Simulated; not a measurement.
**triplet SnH4 at 6 levels**

Aim: a comparison of 6 runs (U-r2SCAN/STO-3G, U-revPBE/STO-3G, U-wB97X/STO-3G, UBLYP/STO-3G, UCAM-B3LYP/STO-3G, UMP2/STO-3G) of triplet SnH4. 

Program for the calculation: unnamed code.

34 further runs of the same task are left out: 9 that didn't finish, 25 set aside as unsound or not needed.

## (1) The system as given

SnH4 has 5 atoms, charge 0, and is taken as a triplet. SMILES of the parent species: `[H][Sn]([H])([H])[H]`. Geometry: a GFN2-xTB relaxation, a rough one for these elements and not checked as a minimum. That shape belongs to the parent species and isn't relaxed for this state.

Bond lengths: Sn1–H2 1.639 Å, Sn1–H3 1.638 Å, Sn1–H4 1.639 Å, Sn1–H5 1.638 Å. Angles: H2–Sn1–H3 109.3°, H2–Sn1–H4 109.5°, H2–Sn1–H5 109.5°, H3–Sn1–H4 109.4°, H3–Sn1–H5 109.5°, H4–Sn1–H5 109.5°.

## (2) A single-point energy at U-r2SCAN/STO-3G (run 1)

Input file molecule.yaml:

```yaml
crystal:
  periodic: [false, false, false]
  atoms:
    - {symbol: Sn, position_ang: [-0.000990, -0.000230, -0.000480]}
    - {symbol: H, position_ang: [0.011990, -0.018470, 1.638220]}
    - {symbol: H, position_ang: [1.540690, 0.010760, -0.554870]}
    - {symbol: H, position_ang: [-0.779740, 1.342080, -0.527140]}
    - {symbol: H, position_ang: [-0.771950, -1.334140, -0.555740]}
basis:
  gaussian: {orbitals: STO-3G}
magnetization: {spin_polarized: true, initial_magnetization: 2}
hamiltonian: {xc: r2scan}
accuracy: high
```

The run is started by

```sh
$ dft run molecule.yaml --threads 1 --pin off --max-ram 2610MiB --events-out events.jsonl --progress --plain --runs-dir runs
```

Log:

```text
Warning: RAYON_NUM_THREADS=1 ignored (pool sized by the plan → 1); use --threads N
Functional definition: r2SCAN
  name "r2SCAN"
  parameter k0 = 0.174
  parameter k1 = 0.065
  parameter a1 = 4.9479
  exchange = r2scan_x(k0 = k0, k1 = k1, a1 = a1)
  correlation = r2scan_c
547 factors; integrals over basis functions are off by at most 4.9e-9 eV
mean field evaluation 1: about -162380.3720 eV, gradient 1.2e1 eV
mean field evaluation 2: about -162377.3084 eV, gradient 1.6e1 eV
mean field evaluation 4: about -162382.9908 eV, gradient 4.0e0 eV
mean field evaluation 8: about -162383.2679 eV, gradient 2.4e-1 eV
mean field evaluation 16: about -162383.2694 eV, gradient 7.5e-5 eV
mean field -162383.26943745 eV, -5967.4750844929 hartree, gradient 1.5e-8 eV, S^2 2.003383; 0 other end points of the search recorded, 0 dependent functions left out
reference -162383.26943833 eV, -5967.4750845254 hartree; 28, 26 occupied and 3, 5 virtual orbitals, 547 factors
Total energy: -162383.26943833 eV, -5967.4750845254 hartree
```

Wall time 8.1 s (1 thread of Arm Neoverse V1, shared host); peak memory 0.22 GiB.

## (3) A single-point energy at U-revPBE/STO-3G (run 2)

Input file run.yaml:

```yaml
crystal:
  periodic: [false, false, false]
  atoms:
    - symbol: Sn
      position_ang: [-0.000990, -0.000230, -0.000480]
    - symbol: H
      position_ang: [0.011990, -0.018470, 1.638220]
    - symbol: H
      position_ang: [1.540690, 0.010760, -0.554870]
    - symbol: H
      position_ang: [-0.779740, 1.342080, -0.527140]
    - symbol: H
      position_ang: [-0.771950, -1.334140, -0.555740]
basis:
  gaussian:
    orbitals: STO-3G
magnetization:
  spin_polarized: true
  initial_magnetization: 2
hamiltonian:
  xc: {name: revPBE}
accuracy: high
```

The run is started by

```sh
$ dft run run.yaml --threads 1 --pin off --max-ram 2610MiB --events-out events.jsonl --progress --plain --runs-dir runs
```

Log:

```text
Warning: RAYON_NUM_THREADS=1 ignored (pool sized by the plan → 1); use --threads N
Functional definition: revPBE
  name "revPBE"
  parameter kappa = 1.245
  parameter beta = 0.06672455060314922
  exchange = pbe_x(kappa = kappa, mu = beta*pi^2/3)
  correlation = pbe_c(beta = beta)
547 factors; integrals over basis functions are off by at most 4.9e-9 eV
mean field evaluation 1: about -162366.0649 eV, gradient 1.4e1 eV
mean field evaluation 2: about -162362.4424 eV, gradient 1.8e1 eV
mean field evaluation 4: about -162368.1240 eV, gradient 7.0e0 eV
mean field evaluation 8: about -162369.1228 eV, gradient 3.2e-1 eV
mean field evaluation 16: about -162369.0450 eV, gradient 8.8e-5 eV
mean field evaluation 32: about -162368.9391 eV, gradient 3.6e0 eV
mean field evaluation 64: about -162369.0446 eV, gradient 1.4e-1 eV
mean field -162369.05090595 eV, -5966.9525630980 hartree, gradient 5.6e-8 eV, S^2 2.002265; 4 other end points of the search recorded, 0 dependent functions left out
reference -162369.05090823 eV, -5966.9525631820 hartree; 28, 26 occupied and 3, 5 virtual orbitals, 547 factors
Total energy: -162369.05090823 eV, -5966.9525631820 hartree
```

It took 9 s on 1 thread of Arm Neoverse V1, shared host; peak memory 0.13 GiB.

Runs 3 to 4 aren't shown in full; the table further down has their settings and results.

## (4) The energy at UCAM-B3LYP/STO-3G (run 5)

Input file in.yaml:

```yaml
crystal:
  periodic: [false, false, false]
  atoms:
    - {symbol: Sn, position_ang: [-0.000990, -0.000230, -0.000480]}
    - {symbol: H, position_ang: [0.011990, -0.018470, 1.638220]}
    - {symbol: H, position_ang: [1.540690, 0.010760, -0.554870]}
    - {symbol: H, position_ang: [-0.779740, 1.342080, -0.527140]}
    - {symbol: H, position_ang: [-0.771950, -1.334140, -0.555740]}
basis:
  gaussian:
    orbitals: STO-3G
magnetization:
  spin_polarized: true
  initial_magnetization: 2
hamiltonian:
  xc: {name: CAM-B3LYP}
accuracy: high
```

The run is started by

```sh
$ dft run in.yaml --threads 1 --pin off --max-ram 2610MiB --events-out events.jsonl --progress --plain --runs-dir runs
```

Log:

```text
Warning: RAYON_NUM_THREADS=1 ignored (pool sized by the plan → 1); use --threads N
Functional definition: CAM-B3LYP
  name "CAM-B3LYP"
  parameter alpha = 0.19
  parameter beta = 0.46
  parameter omega = 0.33/bohr
  parameter ac = 0.81
  exchange = (1 - alpha - beta)*b88_x + beta*b88_x_sr(omega) + alpha*exact_x + beta*exact_x_lr(omega)
  correlation = (1 - ac)*vwn5_c + ac*lyp_c
547 factors; integrals over basis functions are off by at most 4.9e-9 eV
130 factors; integrals over basis functions are off by at most 8.9e-10 eV
mean field evaluation 1: about -162380.7877 eV, gradient 7.5e0 eV
mean field evaluation 2: about -162381.7525 eV, gradient 5.1e0 eV
mean field evaluation 4: about -162382.3788 eV, gradient 2.1e0 eV
mean field evaluation 8: about -162382.2984 eV, gradient 8.5e-1 eV
mean field evaluation 16: about -162383.2399 eV, gradient 1.1e-8 eV
mean field -162383.23987907 eV, -5967.4739982427 hartree, gradient 1.1e-8 eV, S^2 2.000912; 0 other end points of the search recorded, 0 dependent functions left out
reference -162383.23989170 eV, -5967.4739987068 hartree; 28, 26 occupied and 3, 5 virtual orbitals, 547 factors
Total energy: -162383.23989170 eV, -5967.4739987068 hartree
```

Run time: 3.6 s. Hardware: 1 thread of Arm Neoverse V1, shared host; peak memory 0.16 GiB.

## (5) A single-point energy at UMP2/STO-3G (run 6)

Input file molecule.yaml:

```yaml
crystal:
  periodic: [false, false, false]
  atoms:
    - symbol: Sn
      position_ang: [-0.000990, -0.000230, -0.000480]
    - symbol: H
      position_ang: [0.011990, -0.018470, 1.638220]
    - symbol: H
      position_ang: [1.540690, 0.010760, -0.554870]
    - symbol: H
      position_ang: [-0.779740, 1.342080, -0.527140]
    - symbol: H
      position_ang: [-0.771950, -1.334140, -0.555740]
basis:
  gaussian:
    orbitals: STO-3G
magnetization:
  spin_polarized: true
  initial_magnetization: 2
correlation:
  method: mp2
  frozen_orbitals: {H: 0, Sn: 18}
accuracy: high
```

The run is started by

```sh
$ dft run molecule.yaml --threads 1 --pin off --max-ram 2610MiB --events-out events.jsonl --progress --plain --runs-dir runs
```

Log (excerpt; [...] marks lines left out):

```text
Warning: RAYON_NUM_THREADS=1 ignored (pool sized by the plan → 1); use --threads N
Functional definition: HF
  name "HF"
[...]
547 factors; integrals over basis functions are off by at most 4.9e-9 eV
[...]
mean field -162321.22500590 eV, -5965.1949936887 hartree, gradient 9.9e-9 eV, S^2 2.007126; 2 other end points of the search recorded, 0 dependent functions left out
18 core orbitals not correlated: weight in the atoms' cores, before any rotation towards them, 1.000 or more for the frozen orbitals, at most 0.000 for the correlated occupied ones
reference -162321.22500590 eV, -5965.1949936887 hartree; 10, 8 occupied and 3, 5 virtual orbitals, 547 factors
second order -0.88357479 eV of doubles, -0.00000000 eV of singles
Total energy: -162322.10858069 eV, -5965.2274644634 hartree
```

Run time: 1.1 s. Hardware: 1 thread of Arm Neoverse V1, shared host; peak memory 0.092 GiB.

## (6) Overview of the runs

```
run              level  frozen core orbitals   energy (Eh)   ⟨S²⟩  wall time
  1    U-r2SCAN/STO-3G                     –  -5967.475085  2.003      8.1 s
  2    U-revPBE/STO-3G                     –  -5966.952563  2.002        9 s
  3     U-wB97X/STO-3G                     –  -5967.444243  2.002       13 s
  4       UBLYP/STO-3G                     –  -5967.145182  2.001       11 s
  5  UCAM-B3LYP/STO-3G                     –  -5967.473999  2.001      3.6 s
  6        UMP2/STO-3G                    18  -5965.227464  2.007      1.1 s
```

## (7) Results

| quantity | value |
| --- | --- |
| run 6: total energy | -5965.22746 Eh |
| run 6: correlation energy (18 core orbitals frozen) | -32.5 mEh |
| run 6: ⟨S²⟩ of the reference determinant | 2.007 |

Totals of different functionals can't be ranked against each other. In runs 1, 2, 3, 4, 5, 6 the basis is minimal, so the values are rough. In runs 1, 2, 3, 4, 5, 6 relativity is left out where basis or elements ask for it. All runs together took 45 s, the longest 13 s.
